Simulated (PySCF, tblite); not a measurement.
# Ge₃H₁₀NP: geometry, infrared bands and NMR shifts

What infrared bands and NMR shifts should Ge₃H₁₀NP (`[NH2][Ge]([PH2])([GeH3])[GeH3]`) show?

Programs: tblite 0.8.0 and PySCF 2.14.0, with density-fitted response routines of our own. Each step states its level of theory. These are calculated values for one molecule in the gas phase, unless marked as measured. Atoms are numbered from 0 throughout.

## 1. The starting structure

15 atoms, charge 0, multiplicity 1; geometry from: force field or distance geometry start.

Bonds of the start (Å): N0–Ge1 1.89, Ge1–P2 2.26, Ge1–Ge3 2.40, Ge1–Ge4 2.40, N0–H5 1.04, N0–H6 1.04, P2–H7 1.45, P2–H8 1.43, Ge3–H9 1.54, Ge3–H10 1.56, Ge3–H11 1.55, Ge4–H12 1.55, Ge4–H13 1.56, Ge4–H14 1.57.

## 2. Geometry optimisation with GFN2-xTB

The job: settings as JSON, then the geometry in Å.

```
{"job": {"kind": "relax", "xc": "GFN2-xTB", "basis": "xTB"}, "charge": 0, "multiplicity": 1}
N      0.970700    -1.182300     1.458000
Ge     0.261300    -0.164800     0.037800
P      1.833800    -0.052600    -1.582000
Ge    -1.585500    -1.409200    -0.856100
Ge    -0.509400     1.982900     0.775400
H      1.871400    -0.797600     1.801000
H      0.279300    -1.320600     2.217200
H      1.786200     1.156300    -2.372200
H      3.150100    -0.466500    -1.200700
H     -1.261400    -1.890500    -2.282800
H     -1.835700    -2.655700     0.045500
H     -2.857300    -0.515700    -0.899700
H     -0.305500     2.118800     2.308800
H     -2.045600     2.100700     0.547200
H      0.243200     3.104900    -0.019200
```

Run with:

```bash
> OMP_NUM_THREADS=1 python probes_run.py task.json out
```

One launch serves the whole session: the jobs run in the order shown.

The log of the run:

```text
step      E/eV     max force
  0    -443.03033    2.281
  1    -443.23107    2.041
  2    -443.80190    1.579
  3    -443.94489    1.626
  4    -444.09046    1.007
  5    -444.13420    0.663
  6    -444.16419    0.516
  7    -444.18062    0.426
  8    -444.19346    0.272
  9    -444.20274    0.314
 10    -444.21276    0.409
 11    -444.22582    0.559
 12    -444.23772    0.471
 13    -444.24429    0.238
 14    -444.24817    0.152
 15    -444.25158    0.201
 16    -444.25479    0.193
 17    -444.25824    0.182
 18    -444.26217    0.196
 19    -444.26651    0.218
 20    -444.27129    0.263
 21    -444.27579    0.192
 22    -444.27877    0.135
 23    -444.28070    0.106
 24    -444.28224    0.111
 25    -444.28379    0.111
 26    -444.28594    0.116
 27    -444.28902    0.130
 28    -444.29248    0.117
 29    -444.29504    0.117
 30    -444.29663    0.101
 31    -444.29797    0.090
 32    -444.29962    0.092
 33    -444.30164    0.111
 34    -444.30344    0.108
 35    -444.30461    0.069
 36    -444.30527    0.071
 37    -444.30579    0.060
 38    -444.30642    0.075
 39    -444.30718    0.104
 40    -444.30796    0.086
 41    -444.30866    0.079
 42    -444.30915    0.054
 43    -444.30956    0.058
 44    -444.31015    0.074
 45    -444.31099    0.085
 46    -444.31187    0.078
 47    -444.31249    0.054
 48    -444.31287    0.043
 49    -444.31321    0.052
 50    -444.31370    0.075
 51    -444.31440    0.094
 52    -444.31510    0.089
 53    -444.31557    0.060
 54    -444.31584    0.046
 55    -444.31609    0.055
 56    -444.31647    0.056
 57    -444.31701    0.070
 58    -444.31760    0.072
 59    -444.31805    0.053
 60    -444.31834    0.044
 61    -444.31857    0.044
 62    -444.31880    0.043
 63    -444.31902    0.041
 64    -444.31923    0.040
 65    -444.31946    0.043
 66    -444.31974    0.061
 67    -444.32004    0.058
 68    -444.32030    0.036
 69    -444.32047    0.037
 70    -444.32063    0.037
 71    -444.32086    0.053
 72    -444.32124    0.072
 73    -444.32171    0.073
 74    -444.32216    0.048
 75    -444.32250    0.052
 76    -444.32279    0.052
 77    -444.32322    0.070
 78    -444.32405    0.102
 79    -444.32517    0.134
 80    -444.32671    0.158
 81    -444.32793    0.116
 82    -444.32877    0.044
 83    -444.32926    0.042
 84    -444.32945    0.055
 85    -444.32992    0.052
 86    -444.33072    0.073
 87    -444.33199    0.063
 88    -444.33299    0.045
 89    -444.32977    0.349
 90    -444.33345    0.054
 91    -444.33360    0.028
 92    -444.33378    0.030
 93    -444.33404    0.048
 94    -444.33428    0.050
 95    -444.33482    0.041
 96    -444.33511    0.043
 97    -444.33540    0.036
 98    -444.33559    0.033
 99    -444.33577    0.034
100    -444.33594    0.060
101    -444.33619    0.066
102    -444.33675    0.070
103    -444.33743    0.057
104    -444.33802    0.045
105    -444.33836    0.024
106    -444.33847    0.044
107    -444.33860    0.028
108    -444.33869    0.024
109    -444.33895    0.025
110    -444.33904    0.027
111    -444.33938    0.029
112    -444.33986    0.032
113    -444.34028    0.027
114    -444.34022    0.115
115    -444.34065    0.019
116    -444.34073    0.018
117    -444.34084    0.017
118    -444.34087    0.017
119    -444.34094    0.018
120    -444.34100    0.020
121    -444.34113    0.024
122    -444.34130    0.034
123    -444.34151    0.035
124    -444.34170    0.036
125    -444.34187    0.027
126    -444.34201    0.031
127    -444.34217    0.040
128    -444.34225    0.039
129    -444.34247    0.031
130    -444.34262    0.033
131    -444.34279    0.025
132    -444.34287    0.025
133    -444.34294    0.023
134    -444.34297    0.014
135    -444.34299    0.012
136    -444.34301    0.014
137    -444.34303    0.011
138    -444.34304    0.010
139    -444.34306    0.012
140    -444.34307    0.013
141    -444.34309    0.020
142    -444.34313    0.024
143    -444.34318    0.022
144    -444.34322    0.017
145    -444.34326    0.014
146    -444.34328    0.015
147    -444.34332    0.015
148    -444.34335    0.014
149    -444.34338    0.015
150    -444.34340    0.013
151    -444.34342    0.021
152    -444.34345    0.023
153    -444.34350    0.020
154    -444.34365    0.048
155    -444.34374    0.029
156    -444.34385    0.022
157    -444.34399    0.064
158    -444.34407    0.021
159    -444.34412    0.018
160    -444.34420    0.048
161    -444.34427    0.022
162    -444.34437    0.015
163    -444.34444    0.017
164    -444.34450    0.020
165    -444.34454    0.015
166    -444.34460    0.023
167    -444.34465    0.013
168    -444.34469    0.030
169    -444.34475    0.022
170    -444.34483    0.022
171    -444.34490    0.020
172    -444.34493    0.053
173    -444.34506    0.026
174    -444.34515    0.027
175    -444.34400    0.229
176    -444.34527    0.021
177    -444.34534    0.014
178    -444.34206    0.362
179    -444.34547    0.012
180    -444.34556    0.011
181    -444.34139    0.387
182    -444.34568    0.013
183    -444.34577    0.013
184    -444.34165    0.387
185    -444.34588    0.013
186    -444.34598    0.012
187    -444.34159    0.407
188    -444.34610    0.012
189    -444.34620    0.013
190    -444.34151    0.430
191    -444.34633    0.013
192    -444.34645    0.013
193    -444.34142    0.451
194    -444.34661    0.015
195    -444.34675    0.021
196    -444.34141    0.469
197    -444.34695    0.024
198    -444.34711    0.031
199    -444.34157    0.479
200    -444.34735    0.033
201    -444.34754    0.039
202    -444.34194    0.479
203    -444.34783    0.039
204    -444.34805    0.044
205    -444.34418    0.414
206    -444.34841    0.043
207    -444.34866    0.049
208    -444.34716    0.304
209    -444.34912    0.052
210    -444.34937    0.058
211    -444.34932    0.197
212    -444.34995    0.065
213    -444.35018    0.064
214    -444.35082    0.118
215    -444.35126    0.036
216    -444.35159    0.021
217    -444.35180    0.050
218    -444.35189    0.031
219    -444.35197    0.026
220    -444.35205    0.017
221    -444.35214    0.025
222    -444.35227    0.036
223    -444.35232    0.035
224    -444.35242    0.033
225    -444.35259    0.029
226    -444.35287    0.037
227    -444.35322    0.048
228    -444.35359    0.037
229    -444.35396    0.036
230    -444.35421    0.101
231    -444.35478    0.047
232    -444.35526    0.033
233    -444.35603    0.041
234    -444.35651    0.040
235    -444.35701    0.047
236    -444.35741    0.050
237    -444.35779    0.043
238    -444.35807    0.047
239    -444.35829    0.043
240    -444.35842    0.043
241    -444.35852    0.037
242    -444.35865    0.027
243    -444.35874    0.019
244    -444.35880    0.014
245    -444.35885    0.018
246    -444.35891    0.014
247    -444.35896    0.018
248    -444.35900    0.012
249    -444.35904    0.022
250    -444.35907    0.021
251    -444.35911    0.019
252    -444.35915    0.017
253    -444.35922    0.020
254    -444.35930    0.023
255    -444.35940    0.023
256    -444.35950    0.027
257    -444.35958    0.024
258    -444.35966    0.021
259    -444.35975    0.026
260    -444.35987    0.031
261    -444.36003    0.038
262    -444.36023    0.057
263    -444.36041    0.051
264    -444.36065    0.031
265    -444.36079    0.028
266    -444.36087    0.023
267    -444.36098    0.021
268    -444.36106    0.019
269    -444.36114    0.025
270    -444.36124    0.029
271    -444.36134    0.021
272    -444.36142    0.019
273    -444.36148    0.019
274    -444.36152    0.016
275    -444.36155    0.013
276    -444.36157    0.014
277    -444.36159    0.014
278    -444.36161    0.009
```

Relaxation path: (not every step is listed) (the energy doesn't fall at every step)

```
step  energy from step 0 (eV)  largest force (eV/Å)
   0                   0.0000                2.2815
   1                  -0.2007                2.0405
   2                  -0.7716                1.5791
   3                  -0.9146                1.6262
   4                  -1.0601                1.0073
   5                  -1.1039                0.6631
   6                  -1.1339                0.5156
   7                  -1.1503                0.4263
   8                  -1.1631                0.2722
  34                  -1.2731                0.1082
  60                  -1.2880                0.0444
  86                  -1.3004                0.0731
 112                  -1.3095                0.0316
 138                  -1.3127                0.0102
 164                  -1.3142                0.0197
 190                  -1.3112                0.4296
 216                  -1.3213                0.0210
 242                  -1.3283                0.0273
 268                  -1.3307                0.0194
 273                  -1.3311                0.0188
 274                  -1.3312                0.0156
 275                  -1.3312                0.0126
 276                  -1.3312                0.0136
 277                  -1.3313                0.0139
 278                  -1.3313                0.0092
```

Distances of close pairs at the start and the end, largest changes first:

```
   bond  before (Å)  after (Å)  change (Å)
 Ge1–P2       2.260      2.326      +0.066
Ge4–H14       1.567      1.504      -0.063
Ge1–Ge4       2.398      2.459      +0.061
  P2–H7       1.445      1.387      -0.058
Ge3–H10       1.559      1.502      -0.057
Ge4–H13       1.558      1.509      -0.049
Ge3–H11       1.555      1.506      -0.049
Ge4–H12       1.553      1.507      -0.046
```

The final coordinates are the input of the step that follows.

## 3. Vibrational analysis with GFN2-xTB

The job: settings as JSON, then the geometry in Å.

```
{"job": {"kind": "ir", "xc": "GFN2-xTB", "basis": "xTB"}, "charge": 0, "multiplicity": 1}
N      0.780263    -1.271858     1.409074
Ge     0.373771    -0.095832     0.052308
P      2.399931     0.049058    -1.081808
Ge    -1.461162    -1.238429    -1.073503
Ge    -0.348811     2.071338     0.962962
H      1.620855    -1.072406     1.934027
H      0.040925    -1.472379     2.068679
H      2.129438    -1.091353    -1.823301
H      1.869253     0.876580    -2.062533
H     -1.272028    -1.419083    -2.557558
H     -1.715378    -2.622786    -0.549784
H     -2.787243    -0.532876    -0.960025
H      0.467532     2.541853     2.139524
H     -1.757498     2.044661     1.502282
H     -0.344262     3.241502     0.017745
```

The log of the run:

```text
mode    cm-1     km/mol
  1      24.8      0.06
  2      31.3      0.20
  3      53.4      2.72
  4      64.6      0.78
  5      72.7     13.26
  6      79.6      6.45
  7     128.5      6.39
  8     144.7      1.28
  9     184.1     33.10
 10     189.9      7.20
 11     252.3     34.95
 12     329.2      7.02
 13     340.7     10.70
 14     350.2     13.80
 15     369.9     21.47
 16     374.7      3.47
 17     516.1    292.20
 18     629.9     67.70
 19     670.8    162.84
 20     685.8      7.81
 21     748.2   1015.28
 22     767.5    405.21
 23     794.9    406.50
 24     853.6     71.72
 25     861.0     95.67
 26     864.0    161.80
 27     867.3    176.68
 28    1126.1      8.49
 29    1494.6     31.07
 30    1862.6    231.62
 31    1877.8    242.04
 32    1965.9    424.42
 33    1983.3    574.25
 34    1987.8    538.16
 35    2004.0    637.62
 36    2255.3    100.66
 37    2325.3    134.05
 38    3410.2      0.36
 39    3437.7      3.92
```

The strongest bands and the atoms that carry them (share of the mass-weighted mode):

| cm⁻¹ | km/mol | atoms |
| --- | --- | --- |
| 516 | 292.2 | N0 58 %, H5 18 %, H6 15 % |
| 748 | 1015.3 | H10 17 %, H11 17 %, H9 15 %, H6 11 % |
| 768 | 405.2 | H5 25 %, H6 24 % |
| 795 | 406.5 | H12 17 %, H14 16 %, H13 15 %, H10 15 % |
| 1966 | 424.4 | H13 41 %, H12 34 %, H11 11 %, H9 10 % |
| 1983 | 574.2 | H9 38 %, H11 32 %, H12 17 % |
| 1988 | 538.2 | H14 65 %, H12 12 %, H13 11 % |
| 2004 | 637.6 | H10 73 %, H11 12 % |

## 4. Nuclear shieldings: PBE0/pcSseg-1

The job, as its differences from that of step 3:

```diff
@@ -1,2 +1,2 @@
-{"job": {"kind": "ir", "xc": "GFN2-xTB", "basis": "xTB"}, "charge": 0, "multiplicity": 1}
+{"job": {"kind": "nmr", "xc": "PBE0", "basis": "pcSseg-1"}, "charge": 0, "multiplicity": 1}
 N      0.780263    -1.271858     1.409074
```

Method: GIAO PBE0/pcSseg-1 NMR shielding, non-relativistic, gas phase.

The log of the run:

```text
coarse grid: 58504 points
cycle   1  E = -6631.3442194170  dE = -1.868e+00  |g| = 1.468e+00  |ddm| = 3.752e+00
cycle   2  E = -6631.2221857910  dE =  1.220e-01  |g| = 1.548e+00  |ddm| = 1.496e+00
cycle   3  E = -6631.4683905805  dE = -2.462e-01  |g| = 2.646e-01  |ddm| = 1.166e+00
cycle   4  E = -6631.4829127905  dE = -1.452e-02  |g| = 8.950e-02  |ddm| = 2.888e-01
cycle   5  E = -6631.4842821113  dE = -1.369e-03  |g| = 1.280e-02  |ddm| = 7.364e-02
cycle   6  E = -6631.4843195895  dE = -3.748e-05  |g| = 4.177e-03  |ddm| = 2.377e-02
cycle   7  E = -6631.4843255599  dE = -5.970e-06  |g| = 1.248e-03  |ddm| = 7.348e-03
final grid: 115752 points
cycle   8  E = -6631.4842742007  dE =  2.147e-08  |g| = 1.650e-03  |ddm| = 2.834e-03
cycle   9  E = -6631.4842739703  dE =  2.303e-07  |g| = 2.202e-03  |ddm| = 2.783e-03
cycle  10  E = -6631.4842745002  dE = -5.298e-07  |g| = 1.186e-04  |ddm| = 1.593e-03
cycle  11  E = -6631.4842745030  dE = -2.876e-09  |g| = 2.504e-05  |ddm| = 1.292e-04
cycle  12  E = -6631.4842745032  dE = -1.401e-10  |g| = 4.898e-06  |ddm| = 2.860e-05
converged SCF energy = -6631.4842745032

GIAO shielding tensors (ppm)
atom      isotropic    diamagn.    paramagn.     s11        s22        s33       span
  0 N      251.739     319.274     -67.535    212.083    246.688    296.447     84.364
  1 Ge    1354.324    2758.345   -1404.021   1251.350   1313.761   1497.860    246.510
  2 P      588.886     966.664    -377.778    528.025    609.607    629.026    101.001
  3 Ge    1635.958    2755.214   -1119.256   1578.153   1588.027   1741.693    163.540
  4 Ge    1660.607    2755.324   -1094.717   1607.915   1633.255   1740.650    132.735
  5 H       31.835      32.132      -0.297     23.177     28.230     44.097     20.920
  6 H       31.922      32.967      -1.045     23.158     28.715     43.892     20.734
  7 H       29.817      29.660       0.157     23.353     27.981     38.117     14.763
  8 H       30.312      29.855       0.456     24.807     27.868     38.260     13.452
  9 H       28.201      29.098      -0.896     21.068     23.336     40.201     19.133
 10 H       28.170      29.163      -0.993     21.172     23.006     40.333     19.161
 11 H       28.110      29.310      -1.200     20.647     23.675     40.009     19.363
 12 H       28.351      29.116      -0.765     21.450     22.989     40.613     19.163
 13 H       28.280      29.358      -1.078     21.157     23.699     39.984     18.827
 14 H       28.351      29.130      -0.779     21.297     23.051     40.704     19.407
```

Run time: 87 s. Hardware: 1 thread of Arm Neoverse N1, shared host; peak memory 0.96 GiB.

The references, computed at this level on geometries of the same kind, shield at (ppm): 1H TMS 31.72, 15N NH3 267.7, 31P H3PO4 318.4, 73Ge GeMe4 1331. Their shielding less the atom's gives the shift. The references are single molecules in the gas phase, so shifts against H2O, NH3, PH3, H3PO4 or CFCl3 are not on the usual liquid scales and can be off by tens of ppm. Atoms listed in one row are averaged.

```
                      atoms                            environment  σ (ppm)  δ (ppm)
H9, H10, H11, H12, H13, H14   hydrogen on a germanium bonded to Ge    28.24     3.47
                     H7, H8  hydrogen on a phosphorus bonded to Ge    30.06     1.65
                     H5, H6    hydrogen on a nitrogen bonded to Ge    31.88    -0.16
                         N0             nitrogen bonded to Ge, 2 H    251.7     16.0
                        Ge1         germanium bonded to 2 Ge, N, P     1354      -23
                   Ge3, Ge4            germanium bonded to Ge, 3 H     1648     -317
                         P2           phosphorus bonded to Ge, 2 H    588.9   -270.5
```

Charges from the same density, by scheme (e):

```
   atoms  Mulliken    IAO  Hirshfeld  ESP fit
      N0     -0.66  -0.79      -0.33    -0.90
     Ge1      0.09   0.42       0.22     0.39
      P2     -0.02  -0.06      -0.01    -0.27
Ge3, Ge4      0.05   0.17       0.18     0.04
```

Mayer bond orders: N0–Ge1 0.92, Ge1–P2 1.06, Ge1–Ge3 0.87, Ge1–Ge4 0.86.

## 5. Summary of results

| quantity | value |
| --- | --- |
| strongest single infrared mode (GFN2-xTB) | 748 cm⁻¹, 1015 km/mol |
| zero-point energy (GFN2-xTB) | 52.9 kcal/mol |
| 1H shifts against TMS (PBE0/pcSseg-1, means over atoms taken as alike) | 3.47, 1.65, -0.16 ppm |
| 15N shifts against NH3 (PBE0/pcSseg-1) | 16.0 ppm |
| 73Ge shifts against GeMe4 (PBE0/pcSseg-1, means over atoms taken as alike) | -23, -317 ppm |
| 31P shifts against H3PO4 (PBE0/pcSseg-1) | -270.5 ppm |

In words: Over 278 steps the energy fell by 1.331 eV; of the close pairs, Ge1–P2 changed most, 2.260 to 2.326 Å. All 39 modes are real, so the xTB geometry is a minimum. The strongest single mode, at 748 cm⁻¹, is spread over several atoms, H10, H11, H9, H6 among them. Unscaled tight-binding wavenumbers are off by several per cent, some by more. Its intensities can rank the bands wrongly. At PBE0/pcSseg-1: The widest tensor belongs to Ge1: span 247 ppm, with a paramagnetic part of -1404 ppm. Spin-orbit coupling is left out, which matters for shieldings and couplings at and beside the heavy atoms.
